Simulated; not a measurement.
**Alloy of GaP and GaN (2 of 32 P sites exchanged), 64 atoms**

Aim: relax the alloy cell and compare the gap by PBEsol and r²SCAN.

Program: an electronic-structure code, PAW, plane waves. These are calculated values, not measurements.

**1. The system as built**

64 atoms (32 Ga, 30 P, 2 N); a = 10.764 Å, b = 10.764 Å, c = 10.764 Å, α = 90.00°, β = 90.00°, γ = 90.00°. All atoms were shaken off their sites by about 0.02 Å along each axis.

The runs, in order: (2) PBEsol cell relaxation at the single k point (¼, ¼, ¼), on 1 × NVIDIA GB300 Max-Q with 8 threads of Arm Neoverse-V2; (3) r²SCAN single point at the single k point (¼, ¼, ¼), on 1 × NVIDIA GB300 Max-Q with 8 threads of Arm Neoverse-V2.

**2. Relaxing cell and atoms with PBEsol**

Contents of in.yaml:

```yaml
crystal:
  lattice:
    - [10.764132, 0.000000, 0.000000]
    - [0.000000, 10.764132, 0.000000]
    - [0.000000, 0.000000, 10.764132]
  atoms:
    - { symbol: Ga, position: [0.998290, 0.000768, 0.002666] }
    - { symbol: Ga, position: [0.004097, 0.999709, 0.499910] }
    - { symbol: Ga, position: [0.996953, 0.499825, 0.001495] }
    - { symbol: Ga, position: [0.000382, 0.498705, 0.500559] }
    - { symbol: Ga, position: [0.500923, 0.999180, 0.001277] }
    - { symbol: Ga, position: [0.497816, 0.997375, 0.500212] }
    - { symbol: Ga, position: [0.498018, 0.500791, 0.998741] }
    - { symbol: Ga, position: [0.500781, 0.500438, 0.499759] }
    - { symbol: Ga, position: [0.252481, 0.249715, 0.999978] }
    - { symbol: Ga, position: [0.248800, 0.250937, 0.500619] }
    - { symbol: Ga, position: [0.249404, 0.751599, 0.998811] }
    - { symbol: Ga, position: [0.251780, 0.750682, 0.499755] }
    - { symbol: Ga, position: [0.750515, 0.248444, 0.998434] }
    - { symbol: Ga, position: [0.750151, 0.250890, 0.500331] }
    - { symbol: Ga, position: [0.747974, 0.750314, 0.000162] }
    - { symbol: Ga, position: [0.753342, 0.749532, 0.501823] }
    - { symbol: Ga, position: [0.248273, 0.000662, 0.247044] }
    - { symbol: Ga, position: [0.249452, 0.001439, 0.747371] }
    - { symbol: Ga, position: [0.247885, 0.499221, 0.251514] }
    - { symbol: Ga, position: [0.253100, 0.495829, 0.748605] }
    - { symbol: Ga, position: [0.749053, 0.999541, 0.250840] }
    - { symbol: Ga, position: [0.752814, 0.000420, 0.749565] }
    - { symbol: Ga, position: [0.750923, 0.498325, 0.248403] }
    - { symbol: Ga, position: [0.750753, 0.498790, 0.748220] }
    - { symbol: Ga, position: [0.000787, 0.248668, 0.248966] }
    - { symbol: Ga, position: [0.000602, 0.252127, 0.748823] }
    - { symbol: Ga, position: [0.996940, 0.749349, 0.250147] }
    - { symbol: Ga, position: [0.003852, 0.750868, 0.747331] }
    - { symbol: Ga, position: [0.504450, 0.248061, 0.248869] }
    - { symbol: Ga, position: [0.502423, 0.250625, 0.748400] }
    - { symbol: Ga, position: [0.497871, 0.748686, 0.249060] }
    - { symbol: Ga, position: [0.498734, 0.753265, 0.750624] }
    - { symbol: P, position: [0.123766, 0.125162, 0.125761] }
    - { symbol: P, position: [0.127281, 0.122005, 0.622775] }
    - { symbol: P, position: [0.124203, 0.625615, 0.123316] }
    - { symbol: P, position: [0.125605, 0.622372, 0.626045] }
    - { symbol: P, position: [0.622758, 0.126767, 0.123425] }
    - { symbol: P, position: [0.625997, 0.125325, 0.625006] }
    - { symbol: P, position: [0.621959, 0.626560, 0.127064] }
    - { symbol: P, position: [0.623907, 0.623794, 0.624114] }
    - { symbol: P, position: [0.375003, 0.373210, 0.122577] }
    - { symbol: P, position: [0.377114, 0.374171, 0.627298] }
    - { symbol: P, position: [0.374242, 0.876373, 0.127763] }
    - { symbol: P, position: [0.370329, 0.875749, 0.624169] }
    - { symbol: P, position: [0.874583, 0.377078, 0.124973] }
    - { symbol: P, position: [0.875235, 0.375297, 0.627139] }
    - { symbol: P, position: [0.877145, 0.873586, 0.123846] }
    - { symbol: P, position: [0.874361, 0.875552, 0.623876] }
    - { symbol: P, position: [0.376736, 0.123830, 0.374756] }
    - { symbol: P, position: [0.374520, 0.628758, 0.375171] }
    - { symbol: P, position: [0.371877, 0.621531, 0.873325] }
    - { symbol: P, position: [0.875309, 0.126458, 0.374053] }
    - { symbol: P, position: [0.874688, 0.123093, 0.873211] }
    - { symbol: P, position: [0.874589, 0.623008, 0.375047] }
    - { symbol: P, position: [0.874776, 0.626473, 0.877069] }
    - { symbol: P, position: [0.126501, 0.378376, 0.376127] }
    - { symbol: P, position: [0.123893, 0.376247, 0.876428] }
    - { symbol: P, position: [0.124258, 0.873649, 0.378308] }
    - { symbol: P, position: [0.620554, 0.374716, 0.372384] }
    - { symbol: P, position: [0.621651, 0.371897, 0.873837] }
    - { symbol: P, position: [0.623218, 0.874449, 0.378444] }
    - { symbol: P, position: [0.628275, 0.876579, 0.876899] }
    - { symbol: N, position: [0.373159, 0.125899, 0.876783] }
    - { symbol: N, position: [0.121425, 0.878944, 0.876053] }
  symmetry: { detect: false }
kpoints:
  mp_grid: { grid: [1, 1, 1], shift: [0.25, 0.25, 0.25] }
hamiltonian:
  xc: pbesol
scf:
  occupations: { method: fermi_dirac, width: 0.01 }
relax:
  f_tol: 0.03
  max_steps: 80
  escape_saddle: false
  adjacent_minimum: "off"
  cell: { fix: [shape] }
output:
  forces: true
  eigenvalues: true
  populations: true
```

The run is started by

```console
$ dft run in.yaml --threads 8 --pin off --max-ram 118750MiB --runs-dir r --events-out ev --progress --plain --backend cuda --devices 0,
```

After this run come: Single point with r²SCAN.

Before running it: what results should come out? Wanted: for each run, top filled to lowest empty.

The runs gave:

```
             level        time  top filled to lowest empty (eV)
PBEsol, relaxation  10 s (GPU)                             1.59
            r²SCAN   6 s (GPU)                             1.98
```

```
     quantity                                                                         value
   relaxation                                              6 recorded steps, 3.52 eV gained
largest shift                                                                 0.39 Å (Ga30)
 relaxed cell  a = 10.757 Å, b = 10.757 Å, c = 10.757 Å, α = 90.00°, β = 90.00°, γ = 90.00°
   mean bonds                                                      Ga–N 2.053, Ga–P 2.350 Å
```

**What this shows.** The relaxation lowers the energy by 3.52 eV; the largest shift is 0.39 Å (Ga30), while the volume changes by -0.2 %. The mean lengths of the listed bonds run from Ga–N 2.05 Å to Ga–P 2.35 Å. With one k point the spacing samples only the states that fold onto it, so it can exceed the gap over the zone.
